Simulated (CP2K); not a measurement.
# MNDO run of C2H4ClSi (SMILES C=C[SiH]Cl)

Aim: the vertical ionisation energy of C2H4ClSi at MNDO, from 2 runs. 

Program for the calculation: CP2K 2026.2.

4 further runs of the same task are left out: 1 that didn't finish, 3 set aside as unsound or not needed.

### Step 1. The system as given

The species is C2H4ClSi (8 atoms), meant as a doublet with charge 0. SMILES: `C=C[SiH]Cl`. Geometry: relaxed at PBE0-D4/def2-TZVP.

Bond lengths: C1–C2 1.335 Å, C2–Si3 1.841 Å, Si3–Cl4 2.059 Å, C1–H5 1.087 Å, C1–H6 1.086 Å, C2–H7 1.088 Å, Si3–H8 1.489 Å. Angles: C1–C2–Si3 122.0°, C2–Si3–Cl4 111.3°, C1–C2–H7 119.1°, Si3–C2–H7 118.7°, C2–C1–H5 121.9°, C2–C1–H6 122.0°, C2–Si3–H8 111.0°, Cl4–Si3–H8 109.0°, H5–C1–H6 116.1°.

### Step 2. Energy and gradient at MNDO

Contents of run.inp:

```
&FORCE_EVAL
    METHOD QS
    &DFT
        CHARGE 0
        MULTIPLICITY 2
        UKS T
        &QS
            METHOD MNDO
            EPS_DEFAULT 1.0E-10
            &SE
                &COULOMB
                    CUTOFF [angstrom] 50
                    RC_RANGE [angstrom] 0
                &END
                &EXCHANGE
                    CUTOFF [angstrom] 50
                    RC_RANGE [angstrom] 0
                &END
            &END
        &END
        ! no periodic images
        &POISSON
            PERIODIC NONE
            POISSON_SOLVER ANALYTIC
        &END
        &SCF
            SCF_GUESS ATOMIC
            EPS_SCF 1.0E-07
            MAX_SCF 100
            &DIAGONALIZATION
                ALGORITHM STANDARD
            &END
            &MIXING
                METHOD DIRECT_P_MIXING
                ALPHA 0.4
            &END
        &END
        &PRINT
            &MOMENTS
                PERIODIC F
                REFERENCE COM
                MAX_MOMENT 1
            &END
            &MO ON
                ENERGIES T
                OCCUPATION_NUMBERS T
                NDIGITS 6
                &EACH
                    QS_SCF 0
                &END
                ADD_LAST NUMERIC
            &END
            &HIRSHFELD OFF
            &END
        &END
    &END
    ! atoms, cell and kinds
    &SUBSYS
        ! vacuum box
        &CELL
            ABC [angstrom] 13.7 14.3 12
            PERIODIC NONE
        &END
        &COORD
            C      0.647000     1.027000    -0.659700
            C      0.628500    -0.066700     0.105400
            Si    -0.903600    -0.642600     0.947100
            Cl    -1.031600    -2.697900     0.941300
            H     -0.256900     1.588200    -0.880600
            H      1.563900     1.404900    -1.102500
            H      1.561300    -0.591000     0.301600
            H     -2.116300    -0.079100     0.291500
        &END
        &TOPOLOGY
            &CENTER_COORDINATES
            &END
        &END
    &END
    &PRINT
        &FORCES ON
        &END
    &END
&END

&GLOBAL
    PROJECT run
    RUN_TYPE ENERGY_FORCE
    PRINT_LEVEL MEDIUM
&END
```

On the command line:

```
$ OMP_NUM_THREADS=1 cp2k.psmp -i run.inp -o run.out
```

What it wrote:

```text
CP2K| version string:                                       CP2K version 2026.2
[...]
 GLOBAL| Method name                                                        CP2K
[...]
 GLOBAL| Run type                                                   ENERGY_FORCE
[...]
                             - Atoms:                                          8
[...]
                             - Spherical basis functions:                     20
[...]
 Number of electrons:                                                         12
[...]
     1 P_Mix/Diag. 0.40E+00    0.0     0.44497103       -22.7774197849 -2.28E+01
[...]
    37 DIIS/Diag.  0.74E-07    0.0     0.00000009       -27.7249790632 -7.82E-14
  *** SCF run converged in    37 steps ***
  Core-core repulsion energy [eV]:                           1141.66342516464260
  Core Hamiltonian energy [eV]:                             -1208.31375478825180
  Two-electron integral energy [eV]:                        -1375.56943616006743
  Electronic energy [eV]:                                   -1896.09847286828585
  Total energy [eV]:                                         -754.43504770364291
  Atomic reference energy [eV]:                               754.39917306137374
  Heat of formation [kcal/mol]:                                -0.82728896954697
[...]
 SE_DIPOLE| Moment [Debye]         -0.46435633      -3.22731792      -0.28650049
 SE_DIPOLE| Derivative [a.u.]       0.00000000       0.00000000       0.00000000
 ENERGY| Total FORCE_EVAL ( QS ) energy [hartree]            -27.724979063197097
 FORCES| Atomic forces [hartree/bohr]
 FORCES|   Atom     x               y               z               |f|
 FORCES|      1  2.56608633E-03 -3.23991517E-04 -2.10448577E-03   3.33446097E-03
 FORCES|      2 -3.44465809E-02 -1.11150199E-02  2.76616994E-02   4.55552435E-02
 FORCES|      3  2.64864662E-03  2.91908721E-02 -4.26474719E-02   5.17487121E-02
 FORCES|      4 -7.13436912E-04 -8.77678546E-03  2.53907146E-03   9.16448793E-03
 FORCES|      5  5.61687078E-04  4.94836175E-03 -3.01725680E-03   5.82285282E-03
 FORCES|      6  2.89431164E-04  3.75735410E-03 -3.61221210E-03   5.22011078E-03
 FORCES|      7  7.59594748E-06 -3.63156186E-03  5.27150665E-04   3.66963037E-03
 FORCES|      8  2.90865706E-02 -1.40492292E-02  2.06535051E-02   3.83402753E-02
 FORCES| Sum    -2.22044605E-16  1.17961196E-15  6.93889390E-17
 FORCES| Total atomic force                                       1.20233232E-15
[...]
```

It took 1.2 s on 1 thread of Intel Xeon Platinum 8259CL at 2.50GHz (Skylake/Cascade Lake), shared host; peak memory 0.19 GiB.

### Step 3. The singlet cation

Contents of run.inp:

```
&global
    project_name run
    run_type ENERGY_FORCE
    print_level MEDIUM
&end global

&force_eval
    method QS
    &dft
        charge 1
        multiplicity 1
        ! Quickstep
        &qs
            method MNDO
            eps_default 1.0E-10
            &se
                &coulomb
                    cutoff [angstrom] 50
                    rc_range [angstrom] 0
                &end coulomb
                &exchange
                    cutoff [angstrom] 50
                    rc_range [angstrom] 0
                &end exchange
            &end se
        &end qs
        ! cluster boundary conditions
        &poisson
            periodic NONE
            poisson_solver ANALYTIC
        &end poisson
        ! SCF settings
        &scf
            scf_guess ATOMIC
            eps_scf 1.0E-07
            max_scf 150
            added_mos 2
            &diagonalization
                algorithm STANDARD
            &end diagonalization
            &mixing
                method DIRECT_P_MIXING
                alpha 0.4
            &end mixing
        &end scf
        ! extra output
        &print
            &moments
                periodic F
                reference COM
                max_moment 1
            &end moments
            &mo ON
                energies T
                occupation_numbers T
                ndigits 6
                &each
                    qs_scf 0
                &end each
                add_last NUMERIC
            &end mo
            &hirshfeld OFF
            &end hirshfeld
        &end print
    &end dft
    ! structure
    &subsys
        ! vacuum box
        &cell
            abc [angstrom] 13.7 14.3 12
            periodic NONE
        &end cell
        &coord
            C      0.647000     1.027000    -0.659700
            C      0.628500    -0.066700     0.105400
            Si    -0.903600    -0.642600     0.947100
            Cl    -1.031600    -2.697900     0.941300
            H     -0.256900     1.588200    -0.880600
            H      1.563900     1.404900    -1.102500
            H      1.561300    -0.591000     0.301600
            H     -2.116300    -0.079100     0.291500
        &end coord
        &topology
            &center_coordinates
            &end center_coordinates
        &end topology
    &end subsys
    ! extra output
    &print
        &forces ON
        &end forces
    &end print
&end force_eval
```

On the command line:

```
$ OMP_NUM_THREADS=1 cp2k.psmp -i run.inp > run.out 2>&1
```

What it wrote:

```text
CP2K| version string:                                       CP2K version 2026.2
[...]
 GLOBAL| Method name                                                        CP2K
[...]
 GLOBAL| Run type                                                   ENERGY_FORCE
[...]
                             - Atoms:                                          8
[...]
                             - Spherical basis functions:                     20
[...]
 Number of electrons:                                                         22
[...]
     1 P_Mix/Diag. 0.40E+00    0.0     0.85649181       -22.3499427452 -2.23E+01
[...]
    20 DIIS/Diag.  0.49E-07    0.0     0.00000008       -27.4264078162 -6.04E-14
  *** SCF run converged in    20 steps ***
  Core-core repulsion energy [eV]:                           1141.66342516464260
  Core Hamiltonian energy [eV]:                             -1177.50688437088525
  Two-electron integral energy [eV]:                        -1420.93410337349314
  Electronic energy [eV]:                                   -1887.97393605763205
  Total energy [eV]:                                         -746.31051089298921
  Atomic reference energy [eV]:                               754.39917306137374
  Heat of formation [kcal/mol]:                               186.52899560876085
[...]
 SE_DIPOLE| Moment [Debye]          0.77984648      -6.11876451      -2.13775757
 SE_DIPOLE| Derivative [a.u.]       0.00000000       0.00000000       0.00000000
 ENERGY| Total FORCE_EVAL ( QS ) energy [hartree]            -27.426407816196843
 FORCES| Atomic forces [hartree/bohr]
 FORCES|   Atom     x               y               z               |f|
 FORCES|      1  2.67531403E-03  5.41837020E-03 -5.95294724E-03   8.48254806E-03
 FORCES|      2 -4.14028457E-02 -1.34327486E-02  5.30679877E-02   6.86356007E-02
 FORCES|      3  1.20968300E-02  5.76039053E-03 -8.75384681E-02   8.85578838E-02
 FORCES|      4  1.64170636E-04  7.36813456E-03  1.34976422E-02   1.53786444E-02
 FORCES|      5 -7.15241725E-04  5.94053668E-03 -2.75450119E-03   6.58701933E-03
 FORCES|      6  1.92026522E-03  2.44239872E-03 -5.46823098E-03   6.28921936E-03
 FORCES|      7  5.38127365E-04 -4.49574576E-03 -2.94674165E-04   4.53741599E-03
 FORCES|      8  2.47233802E-02 -9.00133631E-03  3.54431918E-02   4.41416972E-02
 FORCES| Sum     1.11022302E-16  0.00000000E+00  3.33066907E-16
 FORCES| Total atomic force                                       3.51083347E-16
[...]
```

Wall time 1.1 s (1 thread of Intel Xeon Platinum 8259CL at 2.50GHz (Skylake/Cascade Lake), shared host); peak memory 0.19 GiB.

### Step 4. What came out

At MNDO:

| quantity | value |
| --- | --- |
| doublet C2H4ClSi: total energy | -27.72498 Eh |
| doublet C2H4ClSi: dipole moment | 3.27 D |
| doublet C2H4ClSi: HOMO energy (highest over α and β) | -8.43 eV |
| doublet C2H4ClSi: heat of formation at this unrelaxed shape | -0.8 kcal/mol |
| doublet C2H4ClSi: largest force on an atom | 2.661 eV/Å |
| singlet cation: total energy | -27.42641 Eh |
| singlet cation: HOMO energy | -15.74 eV |
| singlet cation: LUMO energy | -7.79 eV |
| singlet cation: HOMO–LUMO gap | 7.95 eV |
| singlet cation: heat of formation at this unrelaxed shape | 186.5 kcal/mol |
| singlet cation: largest force on an atom | 4.554 eV/Å |
| vertical ionisation energy (to the singlet cation) | 8.125 eV |

What this shows: Removing an electron at fixed nuclei costs 8.12 eV (784 kJ/mol). The largest force (doublet C2H4ClSi) is 2.66 eV/Å: the shape isn't a stationary point for this species at this level. Only the singlet of the ionised species was computed; a triplet could lie lower.
